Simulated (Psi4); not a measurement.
**InCl2O (SMILES [O][In]([Cl])[Cl]) at UB2PLYP/def2-SVPD (core potential, density fitting for correlation)**

What is the vertical doublet–quartet gap of InCl2O at UB2PLYP/def2-SVPD (core potential, density fitting for correlation)? 

The calculation is run with Psi4 1.11.

## (1) Starting point

The species is InCl2O (4 atoms), meant as a doublet with charge 0. SMILES: `[O][In]([Cl])[Cl]`. The shape is that of a PBE0-D4/def2-TZVP optimisation.

Bond lengths: O1–In2 1.989 Å, In2–Cl3 2.293 Å, In2–Cl4 2.293 Å. Angles: O1–In2–Cl3 119.2°, O1–In2–Cl4 119.2°, Cl3–In2–Cl4 121.6°.

## (2) The energy at UB2PLYP/def2-SVPD (core potential, density fitting for correlation)

run.py reads:

```python
import psi4

psi4.set_memory(2200000000)
psi4.set_num_threads(1)
psi4.core.set_output_file('psi4.out', False)

molecule = psi4.geometry("""
0 2
O      1.14574095     1.91618229     3.15130729
In     0.05990432     0.03023562     0.08579357
Cl     1.40142089    -4.05346254    -0.46903002
Cl    -2.50218636     1.99309414    -2.80662124
units bohr
symmetry c1
""")

psi4.set_options({
    'basis': 'def2-SVPD',
    'reference': 'uks',
    'puream': True,
    'e_convergence': 1e-09,
    'd_convergence': 1e-08,
    'scf_type': 'pk',
    'dft_radial_points': 99,
    'dft_spherical_points': 590,
    'num_frozen_docc': 15,
    'maxiter': 100,
})

e, wfn = psi4.energy("b2plyp", molecule=molecule, return_wfn=True)
print(f'b2plyp energy: {e:.10f} Eh')
for k, v in sorted(psi4.core.scalar_variables().items()):
    print(f'{k:45s} {v:18.10f}')
```

Command:

```sh
python run.py
```

psi4.out:

```text
[...]
    !!!  WARNING: ECP capability is in beta. Please check occupations closely.  !!!
[...]
  Running in c1 symmetry.
[...]
  Nuclear repulsion =  286.555074981075961
[...]
  Multiplicity = 2
[...]
  Nalpha       = 32
  Nbeta        = 31
[...]
    Number of basis functions: 109
[...]
   @UKS iter   1: -1184.00155991633005   -7.67086e-01   8.70853e-03 DIIS/ADIIS
[...]
   @UKS iter  25: -1184.65906558493339   -2.29647e-11   5.00769e-09 DIIS
[...]
   @S^2 Observed:                7.580931588E-01
[...]
    Orbital Energies [Eh]
    ---------------------
    Alpha Occupied:
       1A   -102.906049     2A   -102.906032     3A    -19.811824
       4A     -9.936519     5A     -9.936508     6A     -7.581519
       7A     -7.581505     8A     -7.577009     9A     -7.576999
      10A     -7.576609    11A     -7.576599    12A     -5.054554
      13A     -3.401045    14A     -3.396478    15A     -3.393720
      16A     -1.123703    17A     -0.991156    18A     -0.989714
      19A     -0.961578    20A     -0.959196    21A     -0.945608
      22A     -0.914976    23A     -0.906829    24A     -0.530842
      25A     -0.521434    26A     -0.454935    27A     -0.443211
      28A     -0.438329    29A     -0.411888    30A     -0.402283
      31A     -0.402194    32A     -0.398553
[...]
  @UKS Final Energy: -1184.65906558493339
   => Energetics <=
    Nuclear Repulsion Energy =            286.5550749810759612
    One-Electron Energy =               -2279.3196898228561622
    Two-Electron Energy =                 847.1966186324871160
    DFT Exchange-Correlation Energy =     -39.0910693756401670
    Empirical Dispersion Energy =           0.0000000000000000
    VV10 Nonlocal Energy =                  0.0000000000000000
    Total Energy =                      -1184.6590655849333871
[...]
 Multipole Moments:
 ------------------------------------------------------------------------------------
     Multipole            Electronic (a.u.)      Nuclear  (a.u.)        Total (a.u.)
 ------------------------------------------------------------------------------------
 L = 1.  Multiply by 2.5417464519 to convert [e a0] to [Debye]
 Dipole X            :          4.0770583           -4.1223022           -0.0452439
 Dipole Y            :          7.0869786           -7.1651270           -0.0781485
 Dipole Z            :         11.5188766          -11.6460658           -0.1271892
 Magnitude           :                                                    0.1559849
[...]
```

On the terminal:

```text
b2plyp energy: -1184.8335479179 Eh
B2PLYP DOUBLE-HYBRID CORRECTION ENERGY             -0.1744823329
B2PLYP TOTAL ENERGY                             -1184.8335479179
CURRENT ENERGY                                  -1184.8335479179
CURRENT REFERENCE ENERGY                        -1184.6590655849
DD SOLVATION ENERGY                                 0.0000000000
DFT FUNCTIONAL TOTAL ENERGY                     -1184.6590655849
DFT TOTAL ENERGY                                -1184.8335479179
DFT VV10 ENERGY                                     0.0000000000
DFT XC ENERGY                                     -39.0910693756
DOUBLE-HYBRID CORRECTION ENERGY                    -0.1744823329
GRID ELECTRONS ALPHA                               32.0000002151
GRID ELECTRONS BETA                                31.0000003412
GRID ELECTRONS TOTAL                               63.0000005563
NUCLEAR REPULSION ENERGY                          286.5550749811
ONE-ELECTRON ENERGY                             -2279.3196898229
PCM POLARIZATION ENERGY                             0.0000000000
PE ENERGY                                           0.0000000000
SCF ITERATION ENERGY                            -1184.6590655849
SCF ITERATIONS                                     25.0000000000
SCF TOTAL ENERGY                                -1184.6590655849
TWO-ELECTRON ENERGY                               847.1966186325
XC GRID RADIAL POINTS                              99.0000000000
XC GRID SPHERICAL POINTS                          590.0000000000
XC GRID TOTAL POINTS                           225609.0000000000
```

Wall time 34 s (1 thread of Intel Xeon Platinum 8375C at 2.90GHz (Ice Lake), shared host); peak memory 0.75 GiB.

## (3) The quartet at the same level

input.json reads:

```json
{
 "schema_name": "qcschema_input",
 "schema_version": 1,
 "molecule": {
  "schema_name": "qcschema_molecule",
  "schema_version": 2,
  "symbols": ["O", "In", "Cl", "Cl"],
  "geometry": [1.14574095, 1.91618229, 3.15130729, 0.05990432, 0.03023562, 0.08579357, 1.40142089, -4.05346254, -0.46903002, -2.50218636, 1.99309414, -2.80662124],
  "molecular_charge": 0,
  "molecular_multiplicity": 4,
  "fix_symmetry": "c1",
  "fix_com": true,
  "fix_orientation": true
 },
 "driver": "energy",
 "model": {
  "method": "b2plyp",
  "basis": "def2-SVPD"
 },
 "keywords": {
  "reference": "uks",
  "puream": true,
  "e_convergence": 1e-09,
  "d_convergence": 1e-08,
  "scf_type": "pk",
  "dft_radial_points": 99,
  "dft_spherical_points": 590,
  "num_frozen_docc": 15,
  "maxiter": 100
 }
}
```

Command:

```sh
psi4 --qcschema input.json -n 1 --memory 2200MB
```

stdout:

```text
[...]
    !!!  WARNING: ECP capability is in beta. Please check occupations closely.  !!!
[...]
  Running in c1 symmetry.
[...]
  Nuclear repulsion =  286.555074981076018
[...]
  Multiplicity = 4
[...]
  Nalpha       = 33
  Nbeta        = 30
[...]
    Number of basis functions: 109
[...]
   @UKS iter   1: -1183.56712078481132   -3.19323e-01   9.71215e-03 DIIS/ADIIS
[...]
   @UKS iter  22: -1184.49252944691125   -1.02318e-11   6.88695e-09 DIIS
[...]
   @S^2 Observed:                3.762568689E+00
[...]
    Orbital Energies [Eh]
    ---------------------
    Alpha Occupied:
       1A   -102.867891     2A   -102.867878     3A    -20.023370
       4A     -9.899749     5A     -9.899741     6A     -7.546285
       7A     -7.546275     8A     -7.540076     9A     -7.540072
      10A     -7.539544    11A     -7.539536    12A     -5.019730
      13A     -3.362468    14A     -3.362009    15A     -3.357739
      16A     -1.335738    17A     -0.960321    18A     -0.958394
      19A     -0.932200    20A     -0.929052    21A     -0.922015
      22A     -0.885947    23A     -0.881813    24A     -0.707660
      25A     -0.705739    26A     -0.663592    27A     -0.482417
      28A     -0.426113    29A     -0.385844    30A     -0.381697
      31A     -0.371766    32A     -0.369702    33A     -0.207948
[...]
  @UKS Final Energy: -1184.49252944691125
   => Energetics <=
    Nuclear Repulsion Energy =            286.5550749810760180
    One-Electron Energy =               -2279.6324944245561710
    Two-Electron Energy =                 847.6679031504176010
    DFT Exchange-Correlation Energy =     -39.0830131538484977
    Empirical Dispersion Energy =           0.0000000000000000
    VV10 Nonlocal Energy =                  0.0000000000000000
    Total Energy =                      -1184.4925294469110213
[...]
 Multipole Moments:
 ------------------------------------------------------------------------------------
     Multipole            Electronic (a.u.)      Nuclear  (a.u.)        Total (a.u.)
 ------------------------------------------------------------------------------------
 L = 1.  Multiply by 2.5417464519 to convert [e a0] to [Debye]
 Dipole X            :          8.8331450           -8.2890947            0.5440504
 Dipole Y            :         20.0069529          -19.0618565            0.9450965
 Dipole Z            :         30.2098438          -28.6739481            1.5358957
 Magnitude           :                                                    1.8836597
[...]
```

The result, in JSON:

```text
{
 "driver": "energy",
 "model": {
  "method": "b2plyp",
  "basis": "def2-SVPD"
 },
 "success": true,
 "return_result": -1184.6546571827025,
 "properties": {
  "calcinfo_nbasis": 109,
  "calcinfo_nmo": 109,
  "calcinfo_nalpha": 33,
  "calcinfo_nbeta": 30,
  "calcinfo_natom": 4,
  "nuclear_repulsion_energy": 286.555074981076,
  "return_energy": -1184.6546571827025,
  "scf_one_electron_energy": -2279.632494424556,
  "scf_two_electron_energy": 847.6679031504176,
  "scf_xc_energy": -39.0830131538485,
  "scf_dipole_moment": [0.5440503746321088, 0.9450964782102886, 1.5358956935524475],
  "scf_total_energy": -1184.4925294469112,
  "scf_iterations": 22
 }
}
```

Wall time 31 s (1 thread of Intel Xeon Platinum 8375C at 2.90GHz (Ice Lake), shared host); peak memory 0.76 GiB.

## (4) Results

Level: UB2PLYP/def2-SVPD (core potential, density fitting for correlation), 15 core orbitals frozen.

| quantity | value |
| --- | --- |
| doublet: total energy | -1184.83355 Eh |
| doublet: HOMO energy (SCF part's orbitals) (highest over α and β) | -10.71 eV |
| doublet: LUMO energy (SCF part's orbitals) (lowest over α and β) | -2.31 eV |
| doublet: ⟨S²⟩ | 0.758 |
| quartet: total energy | -1184.65466 Eh |
| quartet: HOMO energy (SCF part's orbitals) (highest over α and β) | -5.66 eV |
| quartet: ⟨S²⟩ | 3.763 |
| vertical energy of the quartet above the doublet | 4.868 eV |

At this shape the quartet lies 4.87 eV (112 kcal/mol) above the doublet.
